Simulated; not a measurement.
# AcSe (PbO type): from the first guess to the electronic structure

Task: find the zero-pressure cell of AcSe (PbO type) and describe its electrons. The cell was built by placing the elements on the sites of a structure type; the runs don't test whether it is the stable form.

Program: an electronic-structure code. Level of theory: DFT PBE, scalar-relativistic, plane waves, PAW. These are calculated values, not measurements.

1 further run of the same task is left out (it didn't finish).

**1. The system as given**

It takes space group P4/nmm (No. 129, tetragonal). The conventional cell has a = 5.434 Å, b = 5.434 Å, c = 6.847 Å, α = 90.00°, β = 90.00°, γ = 90.00°. Ac (site symmetry 4mm) is surrounded by 4 Se at 3.16 Å. Se (site symmetry -4m2) has 4 Ac at 3.16 Å as nearest neighbours.

As a file:

```xyz
4
Lattice="5.4338 0.0000 0.0000 0.0000 5.4338 0.0000 0.0000 0.0000 6.8470" Properties=species:S:1:pos:R:3 pbc="T T T"
Ac    2.7169    0.0000    1.6214
Ac    0.0000    2.7169    5.2257
Se    0.0000    0.0000    0.0000
Se    2.7169    2.7169    0.0000
```

**2. At the starting volume (PBE, 4×4×4 mesh)**

input.yaml

```yaml
crystal:
  lattice:
    - [5.4338018532, 0.0, 0.0]
    - [0.0, 5.4338018532, 0.0]
    - [0.0, 0.0, 6.8470426379]
  atoms:
    - { symbol: Ac, position: [0.5, 0.0, 0.2368] }
    - { symbol: Ac, position: [0.0, 0.5, 0.7632] }
    - { symbol: Se, position: [0.0, 0.0, 0.0] }
    - { symbol: Se, position: [0.5, 0.5, 0.0] }
basis:
  ecutwfc: 600
  ecutrho_ratio: 5
kpoints:
  mp_grid: { grid: [4, 4, 4] }
hamiltonian:
  xc: pbe
scf:
  occupations: { method: gaussian, width: 0.05 }
output:
  forces: true
  stress: true
  eigenvalues: true
```

Started as:

```sh
$ dft run input.yaml --threads 2 --pin off --max-ram 3072MiB --backend cpu --events-out ev --progress --plain --runs-dir out
```

Log, cut to the lines that bear on the results:

```text
Warning: RAYON_NUM_THREADS=2 ignored (pool sized by the plan → 2); use --threads N
[...]
Pseudopotentials: kind: paw
Pseudopotential: Ac, paw, valence charge 21, recommended cutoff 590 eV (normal), Ac.paw
Pseudopotential: Se, paw, valence charge 16, recommended cutoff 420 eV (normal), Se.paw
Functional definition: PBE
[...]
Crystal: 4 atoms, lattice volume = 202.167 Å³
Basis set: ecut = 600 eV, 6791 PW (Γ), exchange–correlation on 100×100×128 points (8 copies of the dense FFT grid, shifted against one another)
Bands: 45, of which v1, the nominal top of the filled ones, is band 37 counted from 1 (36 counted from 0)
Symmetry: 16 space group operations
Space group: P4/nmm (ITA 129), of the structure as read, at distance tolerance 5.9e-5 Å
[...]
SCF converged after 11 iterations
Free energy (F): -43012.300300 eV
[...]
E sigma→0 (E₀):  -43012.293276 eV
Entropy (-TS):   -0.014047 eV (-3.512 meV/atom)
Fermi energy:    7.143947 eV
[...]
--- Forces (eV/Å), atoms counted from 1 ---
  atom   1  Ac     0.00000000     0.00000000    -1.04336465
  atom   2  Ac     0.00000000     0.00000000     1.04336465
  atom   3  Se     0.00000000     0.00000000     0.00000000
  atom   4  Se     0.00000000     0.00000000     0.00000000
[...]
--- Stress (GPa, compression-positive) ---
       -3.333568       0.000000       0.000000
        0.000000      -3.333568       0.000000
        0.000000       0.000000      -2.655786
  P = ⅓ Tr σ = -3.1076 GPa (-31.076 kbar)
--- Band table (eV; the first three rows and the last of 18) ---
[...]
```

Run time: 28 s. Hardware: 2 threads of Arm Neoverse N1, shared host; peak memory 0.96 GiB.

This gives: volume 50.542 Å³/atom, pressure -3.11 GPa, metallic.

**3. Shape and atoms relaxed at this volume (PBE, 4×4×4 mesh)**

input.yaml, as its differences from that of step 2:

```diff
@@ -23 +23,5 @@
   eigenvalues: true
+relax:
+  f_tol: 0.04
+  max_steps: 40
+  cell: { stress_tol: 0.4, fix: [volume] }
```

Started as:

```sh
$ dft run input.yaml --threads 2 --pin off --max-ram 3072MiB --backend cpu --events-out ev --progress --plain --runs-dir out
```

Log:

```text
Warning: RAYON_NUM_THREADS=2 ignored (pool sized by the plan → 2); use --threads N
Engine: dft, aarch64-unknown-linux-gnu
Pseudopotentials: kind: paw
Pseudopotential: Ac, paw, valence charge 21, recommended cutoff 590 eV (normal), Ac.paw
Pseudopotential: Se, paw, valence charge 16, recommended cutoff 420 eV (normal), Se.paw
Functional definition: PBE
  parameter kappa = 0.804
  parameter beta = 0.06672455060314922
  exchange = pbe_x(kappa = kappa, mu = beta*pi^2/3)
  correlation = pbe_c(beta = beta)
Crystal: 4 atoms, lattice volume = 202.167 Å³
Basis set: ecut = 600 eV, 6791 PW (Γ), exchange–correlation on 100×100×128 points (8 copies of the dense FFT grid, shifted against one another)
Bands: 45, of which v1, the nominal top of the filled ones, is band 37 counted from 1 (36 counted from 0)
Symmetry: 16 space group operations
Space group: P4/nmm (ITA 129), of the structure as read, at distance tolerance 5.9e-5 Å
k-points: 18 of 64
Non-local potential: Ac, projectors of the file, l = 0: 3, l = 1: 3, l = 2: 3, l = 3: 3
Non-local potential: Se, projectors of the file, l = 0: 2, l = 1: 2, l = 2: 3, l = 3: 1
PAW form: soft (Blöchl's): semilocal exchange-correlation on the pseudo side does not see the compensation charge
PAW one-centre angular grid: Ac, 590 points (default); XC on 64 Gauss nodes
PAW one-centre angular grid: Se, 590 points (default); XC on 64 Gauss nodes
Initial density: superposition of atomic densities (chi_scale 0.1, normalization cell, long waves kept (reshape's long-wave potential 0.07 eV rms))
Initial wavefunctions: pseudopotential atomic-orbital guess
Functional: x = pbe(κ = 0.804, μ = 0.2195149727645171), c = pbe(β = 0.06672455060314922)
SCF iter   1: F=—  HF=-43016.972611 eV  |F-HF|=—  |Δ(HF+E_count)|=         —  Δρ=5.87e-2  dr2=1.72e1  ethr=3.10e-3  ⟨swp⟩=20.4  Hψ=5214  notcnv=0  defer=2
preconditioner: auto → LDOS  [metal: Δε(μ)=0.015 eV  Ē_g=4.900 eV  σ=0.050 eV  W_gap=0.17  n_scr=36 (ndim 8)  ℏωp=11.1 eV  f_vac=0.125  D(μ)=16.17/eV (n_scr^D=204)  β→1.0]
SCF iter   2: F=—  HF=-43012.108310 eV  |F-HF|=—  |Δ(HF+E_count)|=    4.86e0  Δρ=3.37e-2  dr2=2.36e0  ethr=3.10e-3  ⟨swp⟩=6.4  Hψ=2320  notcnv=0  defer=44
SCF iter   3: F=—  HF=-43012.059864 eV  |F-HF|=—  |Δ(HF+E_count)|=   4.84e-2  Δρ=9.37e-3  dr2=4.93e-1  ethr=3.10e-3  ⟨swp⟩=3.9  Hψ=1713  notcnv=0  defer=44
SCF iter   4: F=—  HF=-43012.174229 eV  |F-HF|=—  |Δ(HF+E_count)|=   1.14e-1  Δρ=6.40e-3  dr2=3.11e-1  ethr=6.66e-4  ⟨swp⟩=2.6  Hψ=1433  notcnv=0  defer=45
SCF iter   5: F=—  HF=-43012.273625 eV  |F-HF|=—  |Δ(HF+E_count)|=   9.94e-2  Δρ=3.65e-3  dr2=1.07e-1  ethr=4.20e-4  ⟨swp⟩=5.2  Hψ=1491  notcnv=0  defer=44
SCF iter   6: F=—  HF=-43012.292701 eV  |F-HF|=—  |Δ(HF+E_count)|=   1.91e-2  Δρ=1.84e-3  dr2=5.52e-3  ethr=1.45e-4  ⟨swp⟩=4.7  Hψ=1276  notcnv=0  defer=44
SCF iter   7: F=—  HF=-43012.299538 eV  |F-HF|=—  |Δ(HF+E_count)|=   6.84e-3  Δρ=4.87e-4  dr2=4.64e-4  ethr=7.46e-6  ⟨swp⟩=2.2  Hψ=1674  notcnv=0  defer=44
SCF iter   8: F=—  HF=-43012.300303 eV  |F-HF|=—  |Δ(HF+E_count)|=   7.65e-4  Δρ=1.28e-4  dr2=4.03e-5  ethr=6.27e-7  ⟨swp⟩=2.1  Hψ=1403  notcnv=0  defer=44
SCF iter   9: F=—  HF=-43012.300299 eV  |F-HF|=—  |Δ(HF+E_count)|=   4.22e-6  Δρ=5.69e-5  dr2=5.38e-6  ethr=5.44e-8  ⟨swp⟩=2.1  Hψ=1448  notcnv=0  defer=44
SCF iter  10: F=—  HF=-43012.300299 eV  |F-HF|=—  |Δ(HF+E_count)|=   1.77e-7  Δρ=1.74e-5  dr2=7.59e-7  ethr=7.27e-9  ⟨swp⟩=2.1  Hψ=1414  notcnv=0  defer=44
SCF iter  11: F=-43012.300300 eV  HF=-43012.300300 eV  |F-HF|=3.19e-8  |Δ(HF+E_count)|=   6.15e-7  Δρ=4.39e-6  dr2=5.64e-8  ethr=1.35e-10  ⟨swp⟩=20.7  Hψ=6133  notcnv=0
SCF 1 converged in 11 iterations: F = -43012.300300 eV  dr2 = 5.64e-8
relax step   1: F+E_penalty+E_count = -43012.30029964 eV  Δ(F+E_penalty+E_count) = +0.000e0 eV  max|allowed force component| = 1.043e0 eV/Å  Δτ_max = 0.0000 Å  P = -3.108 GPa  Ω = 202.167 Å³  fix = [volume]  reactions: volume -3.108 GPa  (11 SCF iters, dr2 threshold 1.00e-7 eV, accepted)
[... 14 lines left out ...]
relax step   2: F+E_penalty+E_count = -43012.50046129 eV  Δ(F+E_penalty+E_count) = -2.002e-1 eV  max|allowed force component| = 4.337e-2 eV/Å  Δτ_max = 0.1950 Å  P = -0.955 GPa  Ω = 202.167 Å³  energy of the carried Pulay correction = -2.948e-18 eV  fix = [volume]  reactions: volume -0.955 GPa  (8 SCF iters, dr2 threshold 4.00e-7 eV, accepted)
[... 11 lines left out ...]
relax step   3: F+E_penalty+E_count = -43012.50141811 eV  Δ(F+E_penalty+E_count) = -9.568e-4 eV  max|allowed force component| = 6.341e-3 eV/Å  Δτ_max = 0.0083 Å  P = -1.018 GPa  Ω = 202.167 Å³  energy of the carried Pulay correction = -1.263e-18 eV  fix = [volume]  reactions: volume -1.018 GPa  (7 SCF iters, dr2 threshold 1.18e-7 eV, accepted)
[... 8 lines left out ...]
relax step   4: F+E_penalty+E_count = -43012.50141846 eV  Δ(F+E_penalty+E_count) = -3.573e-7 eV  max|allowed force component| = 6.333e-3 eV/Å  Δτ_max = 0.0000 Å  P = -1.018 GPa  Ω = 202.167 Å³  fix = [volume]  reactions: volume -1.018 GPa  stress off target by 9.21e-2 GPa on what of the cell is left free  SCF on the basis re-selected at this cell (its energy is not comparable with the rows above)  (4 SCF iters)
basis re-selected at this cell: Δ(F+E_penalty+E_count) = -3.573e-7 eV, ΔP = +0.000 GPa vs the last step (what re-selecting the basis moved, of the pressure what is left beyond the Pulay correction that the steps carried, after the strain that the cell walked since its last selection, with what the two solves' SCF thresholds leave and, on support functions, any second-order correction that the steps lacked; it is no measure of the basis error at this ecutwfc). This SCF's stress stands 9.21e-2 GPa from its target on what of the cell is left free (relax.cell.stress_tol is 4.00e-1 GPa) and its largest allowed force component is 6.33e-3 eV/Å (relax.f_tol is 4.00e-2 eV/Å): within both
SCF converged after 4 iterations
Free energy (F): -43012.501418 eV
Harris-Foulkes:  -43012.501418 eV  (|F-HF|=6.77e-10)
Internal energy: -43012.492833 eV  (E = F + TS)
E sigma→0 (E₀):  -43012.497126 eV
Entropy (-TS):   -0.008586 eV (-2.146 meV/atom)
Fermi energy:    7.343777 eV
--- Per-component energies (eV) ---
  E_band       = -2378.632392
  E_kinetic    = 1026.799225
  E_local      = -15673.555771  (includes V_loc(G=0)·N_el)
  E_nonlocal   = 67.611583
  E_hartree    = 6636.504285
  E_xc         = -1442.622137
  E_vxc        = -638.928606  (∫ρ·V_xc dr)
  E_paw        = -27123.130384  (= ΣΔE_a)
  E_vpaw       = -433.569012  (= ΣTr[D̂ρ^β])
  E_aug_tail   = 0.001238  (compensation charges beyond the density's cutoff)
  E_ewald      = -6504.100872
  E_smearing   = -0.008586  (= −TS)
  E_closure    = 0.000000  (closes the sum)
  Σ components = -43012.501418   (vs F -43012.501418, Δ=0.00e0)
--- Forces (eV/Å), atoms counted from 1 ---
  atom   1  Ac     0.00000000     0.00000000     0.00633267
  atom   2  Ac     0.00000000     0.00000000    -0.00633267
  atom   3  Se    -0.00000000     0.00000000     0.00000000
  atom   4  Se    -0.00000000     0.00000000     0.00000000
  max |Σ_I F_I| component: 8.67e-19 eV/Å
--- Stress (GPa, compression-positive) ---
       -1.063690       0.000000       0.000000
        0.000000      -1.063690       0.000000
        0.000000       0.000000      -0.925592
  P = ⅓ Tr σ = -1.0177 GPa (-10.177 kbar)
--- Band table (eV; the first three rows and the last of 18) ---
  k-point 0: bands = ["-68.6286", "-68.6286", "-68.6250", "-68.6250", "-68.6212", "-68.6212", "-68.6212", "-68.6212", "-68.6119", "-68.6119", "-40.7049", "-40.7046", "-40.7008", "-40.7008", "-40.7007", "-40.7007", "-40.7006", "-40.6997", "-40.6976", "-40.6973", "-29.3555", "-29.3477", "-9.3629", "-9.1275", "-9.1275", "-9.0164", "-9.0164", "-8.9828", "-5.9700", "-5.9347", "2.9684", "3.0750", "3.0750", "3.5725", "4.7116", "4.7116", "6.0223", "7.8436", "8.5804", "8.7268", "9.2003", "9.3293", "9.3293", "9.8092", "10.4001"]
[... 3 lines left out ...]
--- Relaxed structure (3 steps of the walk, 3 accepted, 1 SCFs on fresh bases) ---
  F+E_penalty+E_count = -43012.50141846 eV   max|allowed force component| = 6.333e-3 eV/Å   (the final SCF, on the basis selected at the relaxed cell)
  cell:  # Å, volume = 202.1672 Å³
    - [5.41487742935579, -8.915466621313016e-35, 0.0]
    - [-8.915466621313016e-35, 5.41487742935579, 0.0]
    - [0.0, 0.0, 6.894985649149348]
  atoms:
    - { symbol: Ac, position: [0.5000000000000001, 5.191919981977396e-37, 0.2095243114369508] }
    - { symbol: Ac, position: [-1.855246073559924e-35, 0.5000000000000001, 0.7904756885630493] }
    - { symbol: Se, position: [1.4675827149056117e-35, 7.960943972365346e-37, 1.4063954660708248e-35] }
    - { symbol: Se, position: [0.5000000000000001, 0.5000000000000001, 1.4063954660708248e-35] }
```

Wall time 96 s (2 threads of Arm Neoverse N1, shared host); peak memory 0.98 GiB.

Step by step:

```csv
step,energy from step 1 (meV/atom),largest force component (eV/Å),pressure (GPa),volume (Å³/atom)
1,0.0,1.043,-3.11,50.542
2,-50.0,0.043,-0.95,50.542
3,-50.3,0.006,-1.02,50.542
4,-50.3,0.006,-1.02,50.542
```

Step 1 is the start. Step 4 repeats the geometry before it on a plane-wave basis chosen anew for the final cell, which leaves the energy as it was.

Read off: volume 50.542 Å³/atom, pressure -1.02 GPa, metallic.

**4. Next volume: 50.199 Å³/atom, shape and atoms relaxed (PBE, 4×4×4 mesh)**

input.yaml

```yaml
crystal:
  lattice:
    - [5.4026040959, 0.0, 0.0]
    - [0.0, 5.4026040959, 0.0]
    - [0.0, 0.0, 6.87935751]
  atoms:
    - { symbol: Ac, position: [0.5, 0.0, 0.2095243114] }
    - { symbol: Ac, position: [0.0, 0.5, 0.7904756886] }
    - { symbol: Se, position: [0.0, 0.0, 0.0] }
    - { symbol: Se, position: [0.5, 0.5, 0.0] }
basis:
  ecutwfc: 600
  ecutrho_ratio: 5
kpoints:
  mp_grid: { grid: [4, 4, 4] }
hamiltonian:
  xc: pbe
scf:
  occupations: { method: gaussian, width: 0.05 }
output:
  forces: true
  stress: true
  eigenvalues: true
relax:
  f_tol: 0.01
  max_steps: 40
  cell: { stress_tol: 0.1, fix: [volume] }
```

Started as:

```sh
$ dft run input.yaml --threads 2 --pin off --max-ram 3072MiB --backend cpu --events-out ev --progress --plain --runs-dir out
```

Log, cut to the lines that bear on the results:

```text
Warning: RAYON_NUM_THREADS=2 ignored (pool sized by the plan → 2); use --threads N
[...]
Pseudopotentials: kind: paw
Pseudopotential: Ac, paw, valence charge 21, recommended cutoff 590 eV (normal), Ac.paw
Pseudopotential: Se, paw, valence charge 16, recommended cutoff 420 eV (normal), Se.paw
Functional definition: PBE
[...]
Crystal: 4 atoms, lattice volume = 200.796 Å³
[...]
  cell:  # Å, volume = 200.7956 Å³
    - [5.396749714554306, 8.884416525318908e-35, 0.0]
    - [8.884416525318908e-35, 5.396749714554306, 0.0]
    - [0.0, 0.0, 6.894291027092931]
  atoms:
    - { symbol: Ac, position: [0.5, 0.0, 0.211246862308853] }
    - { symbol: Ac, position: [0.0, 0.5, 0.7887531376911471] }
    - { symbol: Se, position: [0.0, 0.0, -1.3997891093664325e-35] }
    - { symbol: Se, position: [0.5, 0.5, 4.199367328099298e-35] }
```

It took 91 s on 2 threads of Arm Neoverse N1, shared host; peak memory 0.98 GiB.

The steps of the relaxation:

```csv
step,energy from step 1 (meV/atom),largest force component (eV/Å),pressure (GPa),volume (Å³/atom)
1,0.0,0.059,-0.81,50.199
2,0.1,0.086,-1.12,50.199
3,-0.2,0.002,-0.93,50.199
4,-0.2,0.002,-0.93,50.199
```

Step 1 is the start. Step 2 was tried and not accepted. Step 4 repeats the geometry before it on a plane-wave basis chosen anew for the final cell, which leaves the energy as it was.

In short: volume 50.199 Å³/atom, pressure -0.93 GPa, a metal on this mesh.

(Part 1 of 3 ends here.)
